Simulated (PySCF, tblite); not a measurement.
# C5H8GeOS: geometry, infrared bands and NMR shifts

What infrared bands and NMR shifts should C5H8GeOS (`[GeH3][CH2]Oc1cccs1`) show?

The runs use tblite 0.8.0 and PySCF 2.14.0, with density-fitted response routines of our own; the level of theory stands in each step. All values are computed, except where a source is named. Atoms are numbered from 0 throughout.

**1. The starting structure**

16 atoms, charge 0, multiplicity 1; geometry from: force field or distance geometry start.

Bonds of the start (Å): Ge0–C1 1.96, C1–O2 1.42, O2–C3 1.41, C3–C4 1.39, C4–C5 1.40, C5–C6 1.39, C6–S7 1.69, S7–C3 1.68, Ge0–H8 1.55, Ge0–H9 1.55, Ge0–H10 1.55, C1–H11 1.12, C1–H12 1.09, C4–H13 1.08, C5–H14 1.07, C6–H15 1.08.

**2. Geometry optimisation with GFN2-xTB**

The job: settings as JSON, then the geometry in Å.

```
{"job": {"kind": "relax", "xc": "GFN2-xTB", "basis": "xTB"}, "charge": 0, "multiplicity": 1}
Ge     3.339600    -0.130900     0.092200
C      1.546800     0.658300     0.078600
O      0.594200    -0.388700     0.005500
C     -0.789800    -0.128200    -0.030300
C     -1.762000    -1.120600    -0.097500
C     -3.066000    -0.600100    -0.113900
C     -3.108400     0.791100    -0.037100
S     -1.526800     1.379100     0.048200
H      4.393700     0.997700     0.188100
H      3.468500    -1.076600     1.315900
H      3.539900    -0.932700    -1.217300
H      1.404900     1.225900     1.029200
H      1.453900     1.334100    -0.775500
H     -1.535500    -2.177300    -0.162000
H     -3.948800    -1.210600    -0.169300
H     -4.012000     1.388500    -0.011800
```

Run with:

```sh
$ OMP_NUM_THREADS=1 python probes_run.py task.json out
```

The driver reads the jobs from task.json and runs them one after another.

Output:

```text
step      E/eV     max force
  0    -652.30525    2.386
  1    -652.50618    0.713
  2    -652.54812    0.556
  3    -652.57575    0.505
  4    -652.60297    0.600
  5    -652.61817    0.492
  6    -652.63077    0.335
  7    -652.63946    0.322
  8    -652.64949    0.350
  9    -652.65801    0.375
 10    -652.66430    0.244
 11    -652.66799    0.166
 12    -652.67081    0.132
 13    -652.67379    0.196
 14    -652.67724    0.219
 15    -652.68060    0.173
 16    -652.68340    0.154
 17    -652.68583    0.153
 18    -652.68815    0.134
 19    -652.68999    0.101
 20    -652.69113    0.088
 21    -652.69178    0.061
 22    -652.69217    0.042
 23    -652.69244    0.039
 24    -652.69266    0.035
 25    -652.69286    0.041
 26    -652.69302    0.033
 27    -652.69311    0.018
 28    -652.69315    0.014
 29    -652.69317    0.014
 30    -652.69319    0.013
 31    -652.69320    0.011
 32    -652.69321    0.009
```

Step by step:

```csv
step,energy from step 0 (eV),largest force (eV/Å)
0,0.0000,2.3863
1,-0.2009,0.7130
2,-0.2429,0.5556
3,-0.2705,0.5049
4,-0.2977,0.5998
5,-0.3129,0.4922
6,-0.3255,0.3354
7,-0.3342,0.3224
8,-0.3442,0.3499
9,-0.3528,0.3745
10,-0.3591,0.2442
11,-0.3627,0.1655
12,-0.3656,0.1319
13,-0.3685,0.1959
14,-0.3720,0.2190
15,-0.3754,0.1725
16,-0.3782,0.1541
17,-0.3806,0.1526
18,-0.3829,0.1340
19,-0.3847,0.1012
20,-0.3859,0.0884
21,-0.3865,0.0606
22,-0.3869,0.0419
23,-0.3872,0.0389
24,-0.3874,0.0355
25,-0.3876,0.0411
26,-0.3878,0.0325
27,-0.3879,0.0177
28,-0.3879,0.0143
29,-0.3879,0.0136
30,-0.3879,0.0133
31,-0.3880,0.0114
32,-0.3880,0.0085
```

Close pairs (by a distance rule), those that changed most:

```csv
bond,before (Å),after (Å),change (Å)
O2–C3,1.409,1.345,-0.064
Ge0–H9,1.552,1.489,-0.063
C3–S7,1.680,1.741,+0.061
Ge0–H10,1.548,1.489,-0.060
Ge0–H8,1.547,1.494,-0.054
C5–C6,1.394,1.353,-0.041
C6–S7,1.690,1.726,+0.037
C3–C4,1.391,1.362,-0.029
```

The final coordinates are the input of the step that follows.

**3. Harmonic vibrations with GFN2-xTB**

The job: settings as JSON, then the geometry in Å.

```
{"job": {"kind": "ir", "xc": "GFN2-xTB", "basis": "xTB"}, "charge": 0, "multiplicity": 1}
Ge     3.256530    -0.119841     0.091987
C      1.454188     0.685664     0.088522
O      0.602592    -0.441563    -0.002223
C     -0.721392    -0.205953    -0.024011
C     -1.696573    -1.152728    -0.105742
C     -2.992847    -0.588523    -0.107771
C     -2.988275     0.762377    -0.027890
S     -1.386605     1.400732     0.052434
H      4.312948     0.932315     0.181390
H      3.374610    -1.039778     1.256871
H      3.440840    -0.901134    -1.162070
H      1.240290     1.256122     1.000393
H      1.290125     1.360170    -0.760488
H     -1.487679    -2.204110    -0.162061
H     -3.890908    -1.176908    -0.166148
H     -3.815443     1.442102    -0.010315
```

Output:

```text
mode    cm-1     km/mol
  1      48.2      0.01
  2      67.4      3.05
  3      90.8      0.01
  4     119.9      2.13
  5     153.9      1.61
  6     250.7      1.18
  7     377.7      4.55
  8     447.2      0.05
  9     473.3     34.11
 10     504.6     46.94
 11     529.1      7.93
 12     540.8     44.32
 13     674.3     53.01
 14     697.4     20.70
 15     719.8     10.50
 16     733.2     38.97
 17     758.0    394.58
 18     782.5    145.15
 19     788.4      1.39
 20     841.4     15.35
 21     841.9     42.80
 22     844.5     11.35
 23     856.2     82.81
 24    1031.5     41.41
 25    1065.2     15.87
 26    1076.6      5.75
 27    1174.1     27.47
 28    1179.1     91.88
 29    1193.2    111.23
 30    1250.0     17.57
 31    1345.2     13.63
 32    1459.0      6.54
 33    1495.7    156.14
 34    1568.5     87.65
 35    2021.3    125.43
 36    2104.8    393.86
 37    2119.7    398.04
 38    2873.5     42.23
 39    2901.5     22.00
 40    3129.6     19.26
 41    3153.8     12.94
 42    3174.1      6.16
```

The strongest bands and the atoms that carry them (share of the mass-weighted mode):

```csv
cm⁻¹,km/mol,atoms
758,394.6,"H8 30 %, H9 30 %, H10 30 %"
782,145.2,"H11 27 %, H12 27 %, C1 19 %, H8 11 %"
1179,91.9,"C3 34 %, H13 26 %, H14 10 %"
1193,111.2,"H14 28 %, C3 22 %, O2 20 %, C4 13 %"
1496,156.1,"C5 38 %, C6 27 %, C3 19 %, C4 12 %"
2021,125.4,"H8 54 %, H9 23 %, H10 23 %"
2105,393.9,"H8 45 %, H9 27 %, H10 26 %"
2120,398.0,"H10 50 %, H9 48 %"
```

**4. Shielding tensors: PBE0/pcSseg-1**

The job, as its differences from that of step 3:

```diff
@@ -1,2 +1,2 @@
-{"job": {"kind": "ir", "xc": "GFN2-xTB", "basis": "xTB"}, "charge": 0, "multiplicity": 1}
+{"job": {"kind": "nmr", "xc": "PBE0", "basis": "pcSseg-1"}, "charge": 0, "multiplicity": 1}
 Ge     3.256530    -0.119841     0.091987
```

Level: GIAO PBE0/pcSseg-1 NMR shielding, non-relativistic, gas phase.

Output:

```text
coarse grid: 64592 points
cycle   1  E = -2744.6363377729  dE =  7.265e-01  |g| = 9.775e-01  |ddm| = 3.989e+00
cycle   2  E = -2744.5650844121  dE =  7.125e-02  |g| = 1.092e+00  |ddm| = 1.227e+00
cycle   3  E = -2744.7232586158  dE = -1.582e-01  |g| = 1.793e-01  |ddm| = 8.701e-01
cycle   4  E = -2744.7299489656  dE = -6.690e-03  |g| = 6.701e-02  |ddm| = 2.161e-01
cycle   5  E = -2744.7306900132  dE = -7.410e-04  |g| = 1.143e-02  |ddm| = 5.998e-02
cycle   6  E = -2744.7307129819  dE = -2.297e-05  |g| = 5.455e-03  |ddm| = 1.292e-02
cycle   7  E = -2744.7307195507  dE = -6.569e-06  |g| = 9.376e-04  |ddm| = 5.627e-03
final grid: 135008 points
cycle   8  E = -2744.7307462813  dE =  1.582e-07  |g| = 1.328e-03  |ddm| = 2.856e-03
cycle   9  E = -2744.7307455601  dE =  7.212e-07  |g| = 2.198e-03  |ddm| = 3.428e-03
cycle  10  E = -2744.7307466729  dE = -1.113e-06  |g| = 2.178e-04  |ddm| = 2.146e-03
cycle  11  E = -2744.7307466832  dE = -1.037e-08  |g| = 3.581e-05  |ddm| = 2.009e-04
cycle  12  E = -2744.7307466835  dE = -2.838e-10  |g| = 1.204e-05  |ddm| = 4.582e-05
converged SCF energy = -2744.7307466835

GIAO shielding tensors (ppm)
atom      isotropic    diamagn.    paramagn.     s11        s22        s33       span
  0 Ge    1567.585    2752.931   -1185.347   1499.364   1535.009   1668.381    169.018
  1 C      124.286     251.688    -127.402     79.824    106.201    186.833    107.008
  2 O      226.993     399.823    -172.830    112.765    283.965    284.248    171.483
  3 C        8.703     255.551    -246.848    -47.975     16.396     57.689    105.664
  4 C       79.528     250.890    -171.363     17.673     69.640    151.270    133.597
  5 C       56.066     253.571    -197.505    -29.785     44.065    153.918    183.703
  6 C       70.650     263.402    -192.753    -14.658     82.328    144.279    158.936
  7 S      331.953    1057.858    -725.905    209.129    352.380    434.349    225.220
  8 H       28.046      27.369       0.678     21.269     22.565     40.304     19.035
  9 H       27.940      28.242      -0.301     21.294     23.238     39.288     17.994
 10 H       27.940      28.247      -0.307     21.293     23.241     39.288     17.995
 11 H       27.653      31.183      -3.530     22.285     29.698     30.977      8.693
 12 H       27.651      31.199      -3.548     22.282     29.688     30.984      8.703
 13 H       25.303      31.974      -6.671     21.338     25.335     29.235      7.897
 14 H       24.708      29.541      -4.833     21.624     24.599     27.903      6.279
 15 H       25.378      30.986      -5.607     21.819     25.276     29.041      7.222
```

Wall time 63 s (1 thread of Arm Neoverse N1, shared host); peak memory 0.87 GiB.

The references, computed at this level on geometries of the same kind, shield at (ppm): 1H TMS 31.72, 13C TMS 186.9, 17O H2O 336.1, 33S CS2 504, 73Ge GeMe4 1331. Their shielding less the atom's gives the shift. The references are single molecules in the gas phase, so shifts against H2O, NH3, PH3, H3PO4 or CFCl3 are not on the usual liquid scales and can be off by tens of ppm. Atoms listed in one row are averaged.

```csv
atoms,environment,σ (ppm),δ (ppm)
C3,aromatic carbon bearing oxygen,8.7,178.2
C5,aromatic CH,56.1,130.9
C6,aromatic CH next to the ring sulfur,70.6,116.3
C4,aromatic CH,79.5,107.4
C1,sp3 CH2 bonded to Ge and O,124.3,62.6
H14,hydrogen on an aromatic CH,24.71,7.01
H13,hydrogen on an aromatic CH,25.30,6.41
H15,hydrogen on an aromatic CH next to the ring sulfur,25.38,6.34
"H11, H12",hydrogen on an sp3 CH2 bonded to Ge and O,27.65,4.06
"H8, H9, H10",hydrogen on a germanium bonded to C,27.98,3.74
Ge0,"germanium bonded to C, 3 H",1568,-237
O2,ether oxygen,227.0,109.1
S7,aromatic ring sulfur,332,172
```

The run also stored atomic charges by several schemes (e):

```csv
atoms,Mulliken,IAO,Hirshfeld,ESP fit
Ge0,0.31,0.51,0.31,0.26
C1,-0.27,-0.31,-0.08,0.05
O2,-0.47,-0.31,-0.10,-0.31
C3,0.05,0.05,0.05,0.22
C4,-0.10,-0.24,-0.11,-0.20
C5,-0.04,-0.17,-0.07,-0.25
C6,-0.28,-0.34,-0.10,-0.28
S7,0.21,0.27,0.09,-0.02
```

Mayer bond orders: Ge0–C1 0.87, C1–O2 0.85, O2–C3 1.00, C3–C4 1.55, C4–C5 1.26, C5–C6 1.60, C6–S7 1.12, S7–C3 1.12.

Ring of atoms C3, C4, C5, C6, S7: NICS(0) -13.1, NICS(1) -10.6, NICS(1)zz -24.1 ppm (means of both faces).

**5. What came out**

| quantity | value |
| --- | --- |
| strongest single infrared mode (GFN2-xTB) | 2120 cm⁻¹, 398 km/mol |
| zero-point energy (GFN2-xTB) | 67.8 kcal/mol |
| 13C shifts against TMS (PBE0/pcSseg-1) | 178.2, 130.9, 116.3, 107.4, 62.6 ppm |
| 1H shifts against TMS (PBE0/pcSseg-1, means over atoms taken as alike) | 7.01, 6.41, 6.34, 4.06, 3.74 ppm |
| 73Ge shifts against GeMe4 (PBE0/pcSseg-1) | -237 ppm |
| 17O shifts against H2O (PBE0/pcSseg-1) | 109.1 ppm |
| 33S shifts against CS2 (PBE0/pcSseg-1) | 172 ppm |

Relaxing lowered the energy by 0.388 eV in 32 steps; the close pair that moved most is O2–C3, from 1.409 to 1.345 Å. All 42 modes are real, so the xTB geometry is a minimum. The strongest single mode, at 2120 cm⁻¹, moves mainly H10 and H9. GFN2-xTB is a fitted tight-binding method: band positions and strengths are rough. Its intensities can rank the bands wrongly. At PBE0/pcSseg-1: The largest span, 225 ppm, is at S7, where the paramagnetic term is -726 ppm. NICS(1)zz of -24 ppm above the planar ring from C3 marks a diatropic (aromatic) ring current. Spin-orbit coupling is left out, which matters for shieldings and couplings at and beside the heavy atoms.
